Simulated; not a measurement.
# Ionising plutonium step by step, Pu⁴⁸⁺ to Pu⁷¹⁺

One table from this session's results is given with a row withheld; the runs are named, their logs left out.

Program: a radial shooting solver on a logarithmic mesh, Libxc functionals. Level of theory: non-relativistic Kohn-Sham, LB94 model potential, spin-polarised, spherical densities, point nucleus; open shells are filled with parallel spins first. These are calculated values, not measurements, unless marked.

**What is computed**

| Property | Result |
| --- | --- |
| element | plutonium (Z = 94) |
| charges | 48 to 71 |
| first configuration | [Kr] 4d10 |
| last configuration | [Ar] 3d5 |

Outer shells as boxes (Hund's rule):

Pu⁴⁸⁺
```
[Kr] core
4d [↑↓][↑↓][↑↓][↑↓][↑↓]
```

Pu⁷¹⁺
```
[Ar] core
3d [↑ ][↑ ][↑ ][↑ ][↑ ]
```

LB94 adds a gradient term to the LDA potential that gives it a −1/r tail. It is a model potential with no energy functional, so Etot and Exc are not given.

Set-up of the first run:

Input:

```text
Z 94
configuration [Kr] 4d10
relativity non-relativistic
functional lda,pw
model_potential LB94
spin polarised
nucleus point
```

Among the steps run: Pu⁴⁸⁺, [Kr] 4d10.

One table of the session follows, with a row left open; its other results are not shown here.

It belongs to the step «Pu⁴⁸⁺, [Kr] 4d10». Radial moments (bohr):

| level | <r> | outermost maximum (interpolated) | 90 % within | nodes |
| --- | --- | --- | --- | --- |
| 2s | 0.06720 | 0.0577 | 0.103 | 1 |
| 2p | 0.05664 | 0.0447 | 0.0913 | 0 |
| 3s | ? | ? | ? | ? |
| 3p | 0.1565 | 0.145 | 0.232 | 1 |
| 3d | 0.1355 | 0.113 | 0.208 | 0 |
| 4s | 0.3298 | 0.324 | 0.465 | 3 |
| 4p | 0.3255 | 0.319 | 0.463 | 2 |
| 4d | 0.3130 | 0.302 | 0.455 | 1 |

Estimate the missing values for 3s.

**Answer.** <r>: 0.1652; outermost maximum (interpolated): 0.155; 90 % within: 0.240; nodes: 2. In the column «<r>» it lies between 3p (0.1565) and 4d (0.3130).

Limits of these values: Relativity is left out here, which matters for elements this heavy. Open shells are spherical and high-spin; term and fine-structure splittings are not resolved.

Timing: 24 timed runs behind this took 0.21 to 0.31 s of wall time each (median 0.27 s), on one thread (processor not recorded).
